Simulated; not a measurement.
# Au2S3: a trial structure relaxed

Aim: relax Au2S3 from this start, tetradymite type (R-3m, No. 166), and see where it ends.

Computed with an electronic-structure code (DFT PBE, scalar-relativistic, plane waves, PAW, unless a step's input says otherwise).

1 further run of the same task is left out (set aside as unsound or not needed).

## 1. Starting point

It takes space group R-3m (No. 166, trigonal). The conventional cell has a = 3.697 Å, b = 3.697 Å, c = 25.703 Å, α = 90.00°, β = 90.00°, γ = 120.00°. Around S (site symmetry -3m) lie 6 Au at 2.74 Å. Around S (site symmetry 3m) lie 3 Au at 2.59 Å. Au (site symmetry 3m) has 6 S at 2.59 to 2.74 Å as nearest neighbours.

As a file:

```
CELL_PARAMETERS angstrom
1.84826 1.06709 8.56763
-1.84826 1.06709 8.56763
0.00000 -2.13419 8.56763
ATOMIC_POSITIONS crystal
S 0.00000 0.00000 0.00000
S 0.20950 0.20950 0.20950
S 0.79050 0.79050 0.79050
Au 0.40000 0.40000 0.40000
Au 0.60000 0.60000 0.60000
```

## 2. Probe: one point at the start

input.yaml

```yaml
crystal:
  lattice:
    - [1.8482612631, 1.0670941378, 8.5676284953]
    - [-1.8482612631, 1.0670941378, 8.5676284953]
    - [0.0, -2.1341882755, 8.5676284953]
  atoms:
    - { symbol: S, position: [0.0, 0.0, 0.0] }
    - { symbol: S, position: [0.2095, 0.2095, 0.2095] }
    - { symbol: S, position: [0.7905, 0.7905, 0.7905] }
    - { symbol: Au, position: [0.4, 0.4, 0.4] }
    - { symbol: Au, position: [0.6, 0.6, 0.6] }
basis:
  ecutwfc: 420
kpoints:
  mp_grid: { grid: [6, 6, 6] }
hamiltonian:
  xc: pbe
scf:
  occupations: { method: gaussian, width: 0.1 }
  lower_state_search: "off"
output:
  forces: true
  stress: true
  eigenvalues: true
```

Launch:

```sh
$ dft run input.yaml --threads 1 --pin off --max-ram 2560MiB --backend cpu --events-out ev --progress --plain --runs-dir out
```

Log, cut to the lines that bear on the results:

```text
[...]
SCF converged after 7 iterations
Free energy (F): -29003.263435 eV
[...]
E sigma→0 (E₀):  -29003.250283 eV
Entropy (-TS):   -0.026303 eV (-5.261 meV/atom)
Fermi energy:    9.914880 eV
[...]
--- Forces (eV/Å), atoms counted from 1 ---
  atom   1  S      0.00000000     0.00000000     0.00000000
  atom   2  S     -0.00000000     0.00000000     0.68968819
  atom   3  S      0.00000000    -0.00000000    -0.68968819
  atom   4  Au     0.00000000     0.00000000     0.32279250
  atom   5  Au    -0.00000000    -0.00000000    -0.32279250
[...]
--- Stress (GPa, compression-positive) ---
       -5.331678      -0.000000       0.000000
       -0.000000      -5.331678      -0.000000
        0.000000      -0.000000     -11.313048
  P = ⅓ Tr σ = -7.3255 GPa (-73.255 kbar)
--- Band table (eV; the first three rows and the last of 32) ---
[...]
```

It took 6 s on 1 thread of Arm Neoverse V1, shared host; peak memory 0.38 GiB.

The probe gives pressure -7.3 GPa, largest force 0.69 eV/Å, gap on this mesh none (metal). Stress or forces are large, so a loose relaxation on a coarse mesh comes first.

## 3. Rough relaxation on the coarse mesh

Changes to input.yaml since step 2:

```diff
@@ -24 +24,6 @@
   eigenvalues: true
+relax:
+  adjacent_minimum: "off"
+  f_tol: 0.04
+  max_steps: 70
+  cell: { stress_tol: 0.4 }
```

Launch:

```sh
$ dft run input.yaml --threads 1 --pin off --max-ram 2560MiB --backend cpu --events-out ev --progress --plain --runs-dir out
```

Log:

```text
Warning: RAYON_NUM_THREADS=1 ignored (pool sized by the plan → 1); use --threads N
basis.fft_grid_basis auto: the FFT boxes are laid along the combinations [[1, 0, -1], [0, 1, -1], [0, 0, 1]] of the cell's own vectors, 3.697, 3.697 and 8.829 Å long. The dense box has 25×25×60 points. Along the cell's own vectors, as sized, it would have 60×60×60, 5.76 times as many. Of the 12 symmetry operations that the crystal satisfies within crystal.symmetry.tolerance (time reversal apart; of a slab, those that keep its plane) the dense box along the cell's own vectors carries 12, and the one as laid loses 8 of those. basis.fft_grid_basis: typed keeps the cell's own vectors: state it where this run's energies or levels are differenced outside the engine with another run's, or held beside a run that keeps those vectors.
Engine: dft, aarch64-unknown-linux-gnu
Pseudopotentials: kind: paw
Pseudopotential: S, paw, valence charge 6, recommended cutoff 420 eV (normal), S.paw
Pseudopotential: Au, paw, valence charge 19, recommended cutoff 420 eV (normal), Au.paw
Functional definition: PBE
  parameter kappa = 0.804
  parameter beta = 0.06672455060314922
  exchange = pbe_x(kappa = kappa, mu = beta*pi^2/3)
  correlation = pbe_c(beta = beta)
Crystal: 5 atoms, lattice volume = 101.386 Å³
Basis set: ecut = 420 eV, 1967 PW (Γ), FFT grids on a1−a3, a2−a3, a3, exchange–correlation on 50×50×120 points (8 copies of the dense FFT grid, shifted against one another)
Bands: 34, of which v1, the nominal top of the filled ones, is band 28 counted from 1 (27 counted from 0)
Symmetry: 12 space group operations
Space group: R-3m (ITA 166), of the structure as read, at distance tolerance 4.7e-5 Å
k-points: 32 of 216
Non-local potential: S, projectors of the file, l = 0: 2, l = 1: 2, l = 2: 2
Non-local potential: Au, projectors of the file, l = 0: 3, l = 1: 2, l = 2: 2, l = 3: 1
PAW form: soft (Blöchl's): semilocal exchange-correlation on the pseudo side does not see the compensation charge
PAW one-centre angular grid: S, 110 points (default); XC on 64 Gauss nodes
PAW one-centre angular grid: Au, 590 points (default); XC on 64 Gauss nodes
Initial density: superposition of atomic densities (neutral atoms: chi_scale 0, normalization atom), corrected by the library's trained network
Initial wavefunctions: pseudopotential atomic-orbital guess
Functional: x = pbe(κ = 0.804, μ = 0.2195149727645171), c = pbe(β = 0.06672455060314922)
SCF iter   1: F=—  HF=-29003.262397 eV  |F-HF|=—  |Δ(HF+E_count)|=         —  Δρ=2.71e-3  dr2=7.49e-3  ethr=1.77e-3  ⟨swp⟩=5.3  Hψ=4236  notcnv=0
preconditioner: auto → Kerker (q_TF=auto, 2.471 Å⁻¹)  [metal: Δε(μ)=0.006 eV  Ē_g=8.418 eV  σ=0.100 eV  W_gap=0.03  n_scr=30 (ndim 8)  ℏωp=23.3 eV  f_vac=0.006  D(μ)=5.28/eV (n_scr^D=44)]
SCF iter   2: F=—  HF=-29003.263547 eV  |F-HF|=—  |Δ(HF+E_count)|=   1.15e-3  Δρ=1.49e-3  dr2=2.97e-3  ethr=1.34e-5  ⟨swp⟩=1.9  Hψ=1548  notcnv=0  defer=1
SCF iter   3: F=—  HF=-29003.263407 eV  |F-HF|=—  |Δ(HF+E_count)|=   1.40e-4  Δρ=2.30e-4  dr2=1.41e-4  ethr=5.31e-6  ⟨swp⟩=2.8  Hψ=1690  notcnv=0  defer=1
SCF iter   4: F=—  HF=-29003.263414 eV  |F-HF|=—  |Δ(HF+E_count)|=   7.17e-6  Δρ=7.94e-5  dr2=2.08e-5  ethr=2.53e-7  ⟨swp⟩=1.4  Hψ=1258  notcnv=0  defer=1
SCF iter   5: F=—  HF=-29003.263435 eV  |F-HF|=—  |Δ(HF+E_count)|=   2.07e-5  Δρ=3.08e-5  dr2=2.33e-6  ethr=3.72e-8  ⟨swp⟩=2.6  Hψ=1628  notcnv=0  defer=1
SCF iter   6: F=—  HF=-29003.263435 eV  |F-HF|=—  |Δ(HF+E_count)|=   1.89e-7  Δρ=1.43e-5  dr2=4.45e-7  ethr=4.15e-9  ⟨swp⟩=2.4  Hψ=1642  notcnv=0  defer=1
SCF iter   7: F=-29003.263435 eV  HF=-29003.263435 eV  |F-HF|=3.09e-8  |Δ(HF+E_count)|=   1.10e-8  Δρ=3.90e-6  dr2=6.71e-8  ethr=1.79e-10  ⟨swp⟩=8.0  Hψ=4408  notcnv=0
SCF 1 converged in 7 iterations: F = -29003.263435 eV  dr2 = 6.71e-8
relax step   1: F+E_penalty+E_count = -29003.26343476 eV  Δ(F+E_penalty+E_count) = +0.000e0 eV  max|allowed force component| = 6.897e-1 eV/Å  Δτ_max = 0.0000 Å  P = -7.325 GPa  Ω = 101.386 Å³  (7 SCF iters, dr2 threshold 1.00e-7 eV, accepted)
Crystal: 5 atoms, lattice volume = 94.002 Å³
Basis set: ecut = 420 eV, 1821 PW (Γ), FFT grids on a1−a3, a2−a3, a3, exchange–correlation on 50×50×120 points (8 copies of the dense FFT grid, shifted against one another)
Initial density: handed on by an earlier stage of this run
Initial wavefunctions: those handed on with the density
iter 1 solved again at ethr=3.56e-4 eV; its pass at ethr=3.10e-3 eV (dr2=1.99e-1 eV) is discarded
SCF iter   1: F=—  HF=-29003.613899 eV  |F-HF|=—  |Δ(HF+E_count)|=         —  Δρ=9.66e-3  dr2=2.03e-1  ethr=3.56e-4  ⟨swp⟩=1.0  Hψ=5080  notcnv=0
preconditioner: auto → Kerker (q_TF=auto, 2.503 Å⁻¹)  [metal: Δε(μ)=0.028 eV  Ē_g=8.915 eV  σ=0.100 eV  W_gap=0.16  n_scr=30 (ndim 8)  ℏωp=24.2 eV  f_vac=0.003  D(μ)=4.34/eV (n_scr^D=42)]
SCF iter   2: F=—  HF=-29003.591433 eV  |F-HF|=—  |Δ(HF+E_count)|=   2.25e-2  Δρ=4.98e-3  dr2=6.61e-2  ethr=3.56e-4  ⟨swp⟩=1.0  Hψ=1088  notcnv=0
SCF iter   3: F=—  HF=-29003.582226 eV  |F-HF|=—  |Δ(HF+E_count)|=   9.21e-3  Δρ=8.16e-4  dr2=2.62e-3  ethr=1.18e-4  ⟨swp⟩=1.6  Hψ=1291  notcnv=0
SCF iter   4: F=—  HF=-29003.582104 eV  |F-HF|=—  |Δ(HF+E_count)|=   1.22e-4  Δρ=2.12e-4  dr2=2.59e-4  ethr=4.69e-6  ⟨swp⟩=1.6  Hψ=1237  notcnv=0
SCF iter   5: F=—  HF=-29003.582159 eV  |F-HF|=—  |Δ(HF+E_count)|=   5.47e-5  Δρ=8.55e-5  dr2=2.46e-5  ethr=4.62e-7  ⟨swp⟩=1.8  Hψ=1180  notcnv=0
SCF iter   6: F=—  HF=-29003.582158 eV  |F-HF|=—  |Δ(HF+E_count)|=   5.37e-7  Δρ=2.97e-5  dr2=1.32e-6  ethr=4.39e-8  ⟨swp⟩=2.4  Hψ=1501  notcnv=0
SCF iter   7: F=-29003.582159 eV  HF=-29003.582159 eV  |F-HF|=5.73e-8  |Δ(HF+E_count)|=   4.76e-7  Δρ=8.39e-6  dr2=1.16e-7  ethr=8.93e-10  ⟨swp⟩=6.0  Hψ=4467  notcnv=0
SCF 2 converged in 7 iterations: F = -29003.582159 eV  dr2 = 1.16e-7
relax step   2: F+E_penalty+E_count = -29003.58215870 eV  Δ(F+E_penalty+E_count) = -3.187e-1 eV  max|allowed force component| = 2.293e-1 eV/Å  Δτ_max = 0.0352 Å  P = -1.003 GPa  Ω = 94.002 Å³  energy of the carried Pulay correction = +1.165e-3 eV  (7 SCF iters, dr2 threshold 5.00e-7 eV, accepted)
Crystal: 5 atoms, lattice volume = 92.956 Å³
Basis set: ecut = 420 eV, 1807 PW (Γ), FFT grids on a1−a3, a2−a3, a3, exchange–correlation on 50×50×120 points (8 copies of the dense FFT grid, shifted against one another)
iter 1 solved again at ethr=4.24e-5 eV; its pass at ethr=3.10e-3 eV (dr2=2.37e-2 eV) is discarded
SCF iter   1: F=—  HF=-29003.690828 eV  |F-HF|=—  |Δ(HF+E_count)|=         —  Δρ=4.76e-3  dr2=2.41e-2  ethr=4.24e-5  ⟨swp⟩=1.9  Hψ=5642  notcnv=0
preconditioner: auto → Kerker (q_TF=auto, 2.507 Å⁻¹)  [metal: Δε(μ)=0.021 eV  Ē_g=9.026 eV  σ=0.100 eV  W_gap=0.12  n_scr=30 (ndim 8)  ℏωp=24.4 eV  f_vac=0.002  D(μ)=4.50/eV (n_scr^D=42)]
SCF iter   2: F=—  HF=-29003.688801 eV  |F-HF|=—  |Δ(HF+E_count)|=   2.03e-3  Δρ=2.60e-3  dr2=8.51e-3  ethr=4.24e-5  ⟨swp⟩=1.0  Hψ=1088  notcnv=0
SCF iter   3: F=—  HF=-29003.687853 eV  |F-HF|=—  |Δ(HF+E_count)|=   9.48e-4  Δρ=3.38e-4  dr2=4.58e-4  ethr=1.52e-5  ⟨swp⟩=1.3  Hψ=1102  notcnv=0
SCF iter   4: F=—  HF=-29003.687839 eV  |F-HF|=—  |Δ(HF+E_count)|=   1.43e-5  Δρ=1.23e-4  dr2=6.51e-5  ethr=8.19e-7  ⟨swp⟩=1.6  Hψ=1111  notcnv=0
SCF iter   5: F=—  HF=-29003.687835 eV  |F-HF|=—  |Δ(HF+E_count)|=   3.66e-6  Δρ=4.66e-5  dr2=4.06e-6  ethr=1.16e-7  ⟨swp⟩=2.7  Hψ=1553  notcnv=0
SCF iter   6: F=—  HF=-29003.687835 eV  |F-HF|=—  |Δ(HF+E_count)|=   2.01e-7  Δρ=1.58e-5  dr2=5.12e-7  ethr=8.93e-10  ⟨swp⟩=6.1  Hψ=4631  notcnv=0
SCF iter   7: F=-29003.687836 eV  HF=-29003.687836 eV  |F-HF|=2.02e-8  |Δ(HF+E_count)|=   8.46e-8  Δρ=4.87e-6  dr2=3.37e-8  ethr=8.93e-10  ⟨swp⟩=4.2  Hψ=3545  notcnv=0
SCF 3 converged in 7 iterations: F = -29003.687836 eV  dr2 = 3.37e-8
relax step   3: F+E_penalty+E_count = -29003.68783559 eV  Δ(F+E_penalty+E_count) = -1.057e-1 eV  max|allowed force component| = 6.952e-2 eV/Å  Δτ_max = 0.0283 Å  P = +0.160 GPa  Ω = 92.956 Å³  energy of the carried Pulay correction = +1.337e-3 eV  (7 SCF iters, dr2 threshold 5.00e-7 eV, accepted)
Crystal: 5 atoms, lattice volume = 92.881 Å³
Basis set: ecut = 420 eV, 1801 PW (Γ), FFT grids on a1−a3, a2−a3, a3, exchange–correlation on 50×50×120 points (8 copies of the dense FFT grid, shifted against one another)
iter 1 solved again at ethr=2.79e-6 eV; its pass at ethr=3.10e-3 eV (dr2=1.56e-3 eV) is discarded
SCF iter   1: F=—  HF=-29003.697845 eV  |F-HF|=—  |Δ(HF+E_count)|=         —  Δρ=1.90e-3  dr2=1.60e-3  ethr=2.79e-6  ⟨swp⟩=1.9  Hψ=5958  notcnv=0
preconditioner: auto → Kerker (q_TF=auto, 2.508 Å⁻¹)  [metal: Δε(μ)=0.016 eV  Ē_g=9.030 eV  σ=0.100 eV  W_gap=0.09  n_scr=30 (ndim 8)  ℏωp=24.4 eV  f_vac=0.001  D(μ)=4.41/eV (n_scr^D=36)]
SCF iter   2: F=—  HF=-29003.697705 eV  |F-HF|=—  |Δ(HF+E_count)|=   1.41e-4  Δρ=1.07e-3  dr2=5.33e-4  ethr=2.79e-6  ⟨swp⟩=1.0  Hψ=1088  notcnv=0
SCF iter   3: F=—  HF=-29003.697649 eV  |F-HF|=—  |Δ(HF+E_count)|=   5.54e-5  Δρ=1.04e-4  dr2=1.37e-5  ethr=9.51e-7  ⟨swp⟩=2.3  Hψ=1671  notcnv=0
SCF iter   4: F=—  HF=-29003.697651 eV  |F-HF|=—  |Δ(HF+E_count)|=   1.27e-6  Δρ=2.76e-5  dr2=1.67e-6  ethr=2.45e-8  ⟨swp⟩=2.3  Hψ=1705  notcnv=0
iter 5 did not close the SCF: its close was put off for the readings that it lacked (scf_convergence_deferred on its scf_iter line)
SCF iter   5: F=-29003.697651 eV  HF=-29003.697651 eV  |F-HF|=9.91e-8  |Δ(HF+E_count)|=   2.70e-7  Δρ=8.31e-6  dr2=2.42e-7  ethr=2.99e-9  ⟨swp⟩=2.3  Hψ=1603  notcnv=0
SCF iter   6: F=-29003.697651 eV  HF=-29003.697651 eV  |F-HF|=8.83e-9  |Δ(HF+E_count)|=   3.01e-8  Δρ=3.21e-6  dr2=2.70e-8  ethr=4.32e-10  ⟨swp⟩=2.0  Hψ=3690  notcnv=0
SCF 4 converged in 6 iterations: F = -29003.697651 eV  dr2 = 2.70e-8
relax step   4: F+E_penalty+E_count = -29003.69765086 eV  Δ(F+E_penalty+E_count) = -9.815e-3 eV  max|allowed force component| = 2.254e-2 eV/Å  Δτ_max = 0.0180 Å  P = -0.063 GPa  Ω = 92.881 Å³  energy of the carried Pulay correction = +1.350e-3 eV  (6 SCF iters, dr2 threshold 5.00e-7 eV, accepted)
Basis set: ecut = 420 eV, 1801 PW (Γ), FFT grids on a1−a3, a2−a3, a3, exchange–correlation on 54×54×108 points (8 copies of the dense FFT grid, shifted against one another)
Initial wavefunctions: pseudopotential atomic-orbital guess (no wavefunctions were taken with the density)
iter 1 solved again at ethr=8.83e-8 eV; its pass at ethr=3.10e-3 eV (dr2=4.94e-5 eV) is discarded
SCF iter   1: F=—  HF=-29003.696507 eV  |F-HF|=—  |Δ(HF+E_count)|=         —  Δρ=2.18e-4  dr2=4.54e-6  ethr=8.83e-8  ⟨swp⟩=3.0  Hψ=7040  notcnv=0
preconditioner: auto → Kerker (q_TF=auto, 2.508 Å⁻¹)  [metal: Δε(μ)=0.015 eV  Ē_g=9.030 eV  σ=0.100 eV  W_gap=0.08  n_scr=30 (ndim 8)  ℏωp=24.4 eV  f_vac=0.001  D(μ)=4.42/eV (n_scr^D=42)]
SCF iter   2: F=—  HF=-29003.696596 eV  |F-HF|=—  |Δ(HF+E_count)|=   8.83e-5  Δρ=1.12e-4  dr2=1.13e-6  ethr=8.11e-9  ⟨swp⟩=2.2  Hψ=1927  notcnv=0
SCF iter   3: F=—  HF=-29003.696628 eV  |F-HF|=—  |Δ(HF+E_count)|=   3.27e-5  Δρ=7.94e-6  dr2=1.13e-8  ethr=2.02e-9  ⟨swp⟩=2.5  Hψ=2082  notcnv=0
iter 4 did not close the SCF: its close was put off for the readings that it lacked (scf_convergence_deferred on its scf_iter line)
SCF iter   4: F=-29003.696628 eV  HF=-29003.696628 eV  |F-HF|=2.15e-10  |Δ(HF+E_count)|=   9.34e-8  Δρ=1.26e-6  dr2=1.92e-9  ethr=2.02e-11  ⟨swp⟩=2.4  Hψ=1879  notcnv=0
iter 5 did not close the SCF: its close was put off for the readings that it lacked (scf_convergence_deferred on its scf_iter line)
SCF iter   5: F=-29003.696628 eV  HF=-29003.696628 eV  |F-HF|=2.11e-10  |Δ(HF+E_count)|=  5.93e-10  Δρ=3.10e-7  dr2=4.33e-10  ethr=3.44e-12  ⟨swp⟩=2.7  Hψ=1785  notcnv=0
SCF iter   6: F=-29003.696628 eV  HF=-29003.696628 eV  |F-HF|=1.82e-11  |Δ(HF+E_count)|=  4.73e-11  Δρ=9.06e-8  dr2=2.38e-11  ethr=1.00e-12  ⟨swp⟩=1.9  Hψ=3042  notcnv=0
SCF 5 converged in 6 iterations: F = -29003.696628 eV  dr2 = 2.38e-11
relax step   5: F+E_penalty+E_count = -29003.69662843 eV  Δ(F+E_penalty+E_count) = +1.022e-3 eV  max|allowed force component| = 2.250e-2 eV/Å  Δτ_max = 0.0000 Å  P = -0.065 GPa  Ω = 92.881 Å³  stress off target by 1.10e-1 GPa  SCF on the basis re-selected at this cell (its energy is not comparable with the rows above)  (6 SCF iters)
basis re-selected at this cell: Δ(F+E_penalty+E_count) = +1.022e-3 eV, ΔP = -0.001 GPa vs the last step (what re-selecting the basis moved, of the pressure what is left beyond the Pulay correction that the steps carried, after the strain that the cell walked since its last selection, with what the two solves' SCF thresholds leave and, on support functions, any second-order correction that the steps lacked; it is no measure of the basis error at this ecutwfc). The dense FFT grid was sized anew with the basis: this SCF ran on 27×27×54 points, the steps before it on 25×25×60, so part of this shift can come from that change (see relax.cell in the input reference). This SCF's stress stands 1.10e-1 GPa from its target on what of the cell is left free (relax.cell.stress_tol is 4.00e-1 GPa) and its largest allowed force component is 2.25e-2 eV/Å (relax.f_tol is 4.00e-2 eV/Å): within both
SCF converged after 6 iterations
Free energy (F): -29003.696628 eV
Harris-Foulkes:  -29003.696628 eV  (|F-HF|=1.82e-11)
Internal energy: -29003.674511 eV  (E = F + TS)
E sigma→0 (E₀):  -29003.685570 eV
Entropy (-TS):   -0.022118 eV (-4.424 meV/atom)
Fermi energy:    11.582053 eV
--- Per-component energies (eV) ---
  E_band       = -677.319175
  E_kinetic    = 1520.756499
  E_local      = -5592.001971  (includes V_loc(G=0)·N_el)
  E_nonlocal   = 233.758034
  E_hartree    = 2352.160251
  E_xc         = -744.183308
  E_vxc        = -808.784221  (∫ρ·V_xc dr)
  E_paw        = -21212.343712  (= ΣΔE_a)
  E_vpaw       = -735.371126  (= ΣTr[D̂ρ^β])
  E_aug_tail   = 0.002887  (compensation charges beyond the density's cutoff)
  E_ewald      = -5561.823191
  E_smearing   = -0.022118  (= −TS)
  E_closure    = -0.000000  (closes the sum)
  Σ components = -29003.696628   (vs F -29003.696628, Δ=0.00e0)
--- Forces (eV/Å), atoms counted from 1 ---
  atom   1  S     -0.00000000     0.00000000     0.00000000
  atom   2  S      0.00000000    -0.00000000    -0.01617170
  atom   3  S      0.00000000     0.00000000     0.01617170
  atom   4  Au     0.00000000    -0.00000000    -0.02249747
  atom   5  Au     0.00000000     0.00000000     0.02249747
  max |Σ_I F_I| component: 3.47e-18 eV/Å
--- Stress (GPa, compression-positive) ---
       -0.042053       0.000000       0.000000
        0.000000      -0.042053      -0.000000
        0.000000      -0.000000      -0.109683
  P = ⅓ Tr σ = -0.0646 GPa (-0.646 kbar)
--- Band table (eV; the first three rows and the last of 32) ---
  k-point 0: bands = ["-94.3001", "-94.3001", "-45.7469", "-45.7469", "-45.7464", "-45.7464", "-45.6853", "-45.6822", "-3.0825", "-1.6034", "-1.3011", "5.4154", "5.4154", "5.6866", "5.8666", "5.8701", "5.8701", "7.1621", "7.1621", "7.4430", "7.4430", "8.3699", "8.7649", "10.0194", "10.0194", "11.1194", "11.1194", "11.5203", "13.0166", "13.0166", "14.1075", "15.8873", "16.5860", "17.8637"]
  k-point 1: bands = ["-94.3001", "-94.3001", "-45.7482", "-45.7478", "-45.7473", "-45.7468", "-45.6850", "-45.6822", "-2.8099", "-1.6229", "-1.1496", "5.0486", "5.2773", "5.4946", "6.0477", "6.3190", "6.5010", "6.8951", "7.0180", "7.3012", "7.4568", "8.2709", "8.6552", "9.6371", "9.6798", "9.8992", "11.5431", "11.7481", "12.1611", "12.5328", "15.4265", "15.6545", "16.9398", "17.9904"]
  k-point 2: bands = ["-94.3000", "-94.3000", "-45.7510", "-45.7505", "-45.7481", "-45.7474", "-45.6842", "-45.6824", "-2.1080", "-1.6289", "-0.9761", "4.8175", "5.4536", "5.5563", "5.6432", "6.1959", "6.5761", "7.1241", "7.1395", "7.3005", "7.5657", "7.9584", "8.4097", "9.0194", "9.2379", "9.6631", "10.2632", "10.7328", "12.3289", "12.6690", "14.3184", "16.9082", "17.0506", "18.3425"]
  k-point 31: bands = ["-94.3001", "-94.3001", "-45.7469", "-45.7469", "-45.7464", "-45.7464", "-45.6852", "-45.6823", "-2.6454", "-2.6081", "-0.6008", "4.6488", "5.3670", "5.3670", "5.9480", "5.9480", "6.8673", "7.1281", "7.1281", "7.4728", "7.4728", "8.3423", "9.6505", "9.7405", "9.7405", "10.0392", "11.9979", "11.9979", "12.2559", "12.2559", "15.0437", "15.8321", "16.0397", "18.3977"]
--- Relaxed structure (4 steps of the walk, 4 accepted, 1 SCFs on fresh bases) ---
  F+E_penalty+E_count = -29003.69662843 eV   max|allowed force component| = 2.250e-2 eV/Å   (the final SCF, on the basis selected at the relaxed cell)
  cell:  # Å, volume = 92.8806 Å³
    - [1.8819689120735497, 1.086555258006897, 7.570234057150973]
    - [-1.8819689120735497, 1.086555258006897, 7.570234057150973]
    - [2.8856744873760158e-33, -2.1731105159696145, 7.570234057157315]
  atoms:
    - { symbol: S, position: [-8.098966834978888e-20, -8.098966834978926e-20, -8.098966835405228e-20] }
    - { symbol: S, position: [0.21194292245596122, 0.21194292245596122, 0.21194292245596122] }
    - { symbol: S, position: [0.7880570775440389, 0.7880570775440389, 0.7880570775440391] }
    - { symbol: Au, position: [0.40164703326528206, 0.40164703326528206, 0.40164703326528206] }
    - { symbol: Au, position: [0.5983529667347182, 0.5983529667347182, 0.5983529667347182] }
```

It took 35 s on 1 thread of Arm Neoverse V1, shared host; peak memory 0.4 GiB.

Step by step:

| step | E - E(step 1) (eV/cell) | largest force component (eV/Å) | pressure (GPa) | volume (Å³) |
| --- | --- | --- | --- | --- |
| 1 | 0.0000 | 0.6897 | -7.33 | 101.39 |
| 2 | -0.3187 | 0.2293 | -1.00 | 94.00 |
| 3 | -0.4244 | 0.0695 | 0.16 | 92.96 |
| 4 | -0.4342 | 0.0225 | -0.06 | 92.88 |
| 5 | -0.4332 | 0.0225 | -0.06 | 92.88 |

Step 1 is the start. Step 5 repeats the geometry before it on a plane-wave basis chosen anew for that cell, so its energy need not be comparable with the rows above.

Lengths and angles in the start's conventional setting:

|  | before | after | change |
| --- | --- | --- | --- |
| a (Å) | 3.697 | 3.764 | +1.8 % |
| b (Å) | 3.697 | 3.764 | +1.8 % |
| c (Å) | 25.703 | 22.711 | -11.6 % |
| volume (Å³/atom) | 20.28 | 18.58 | -8.4 % |
| shortest distance (Å) | 2.591 | 2.485 | -4.1 % |
| space group (0.01 Å) | R-3m | R-3m | same |

Forces and stress were held to the start's 12 operations: a distortion of lower symmetry was not tested.

[end of part 1 of 2]
